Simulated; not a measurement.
**TiF2 (singlet): inputs that go wrong**

2 inputs are run for TiF2 (singlet) as typed; the log has to tell whether the result can be used and what must change.

Method: the settings change from run to run; program: unnamed code, Gaussian basis.

14 further runs of the same task are left out: 7 that didn't finish, 7 set aside as unsound or not needed.

## (1) The geometry

The geometry is a PBE0/def2-TZVP stationary point (not a proven minimum).

3 atoms, charge 0, spin multiplicity 1.

Atoms are counted from 1 here; the program's logs count them from 0.

Bond lengths: Ti1–F2 1.825 Å, Ti1–F3 1.825 Å. Angles: F2–Ti1–F3 180.0°.

## (2) Input 1

Input file in.yaml:

```yaml
crystal:
  periodic: [false, false, false]
  atoms:
    - {symbol: Ti, position_ang: [0.000000, 0.000000, 0.000000]}
    - {symbol: F, position_ang: [0.000000, 0.000000, -1.824800]}
    - {symbol: F, position_ang: [0.000000, 0.000000, 1.824800]}
basis:
  gaussian: {orbitals: 6-31G}
hamiltonian: {xc: r2scan}
correlation: {method: sc_nevpt2, electrons: outside_noble_gas, active_space: {window: {electrons: 2, orbitals: 2}}}
scf: {lower_state_search: off}
```

Run with:

```bash
$ dft run in.yaml --threads 1 --pin off --events-out ev --progress --plain --max-ram 2393MiB
```

What it wrote:

```text
Error: invalid value for `correlation.active_space`: it starts from restricted Hartree–Fock orbitals; set hamiltonian.xc: hf without magnetization.spin_polarized
```

Run time: 0.03 s. Hardware: 1 thread of Arm Neoverse V1, shared host.

**Diagnosis.** The run was refused. An active space is asked on a functional's orbitals. To mend it, start from Hartree-Fock.

## (3) Input 2

Input file in.yaml:

```yaml
crystal:
  periodic: [false, false, false]
  atoms:
    - {symbol: Ti, position_ang: [0.000000, 0.000000, 0.000000]}
    - {symbol: F, position_ang: [0.000000, 0.000000, -1.824800]}
    - {symbol: F, position_ang: [0.000000, 0.000000, 1.824800]}
basis:
  gaussian: {orbitals: def2-SVP}
correlation: {method: sc_nevpt2, electrons: outside_noble_gas, active_space: {window: {electrons: 2, orbitals: 2}, states: [{multiplicity: 1, weights: [0]}]}}
scf: {lower_state_search: off}
```

Same command.

What it wrote:

```text
Error: set 0 asks for 1 states and needs as many positive weights; it has [0.0]
```

It took 0.03 s on 1 thread of Arm Neoverse V1, shared host.

**Diagnosis.** The run was refused. The list of states asked for (weights, spin or count) can't be met. Fix: mend what the message names.

## (4) How the runs ended

```
input                 level    ended                                                               cause    time
    1     NEVPT2(2,2)/6-31G  refused                 an active space is asked on a functional's orbitals  0.03 s
    2  NEVPT2(2,2)/def2-SVP  refused  the list of states asked for (weights, spin or count) can't be met  0.03 s
```

2 refused.
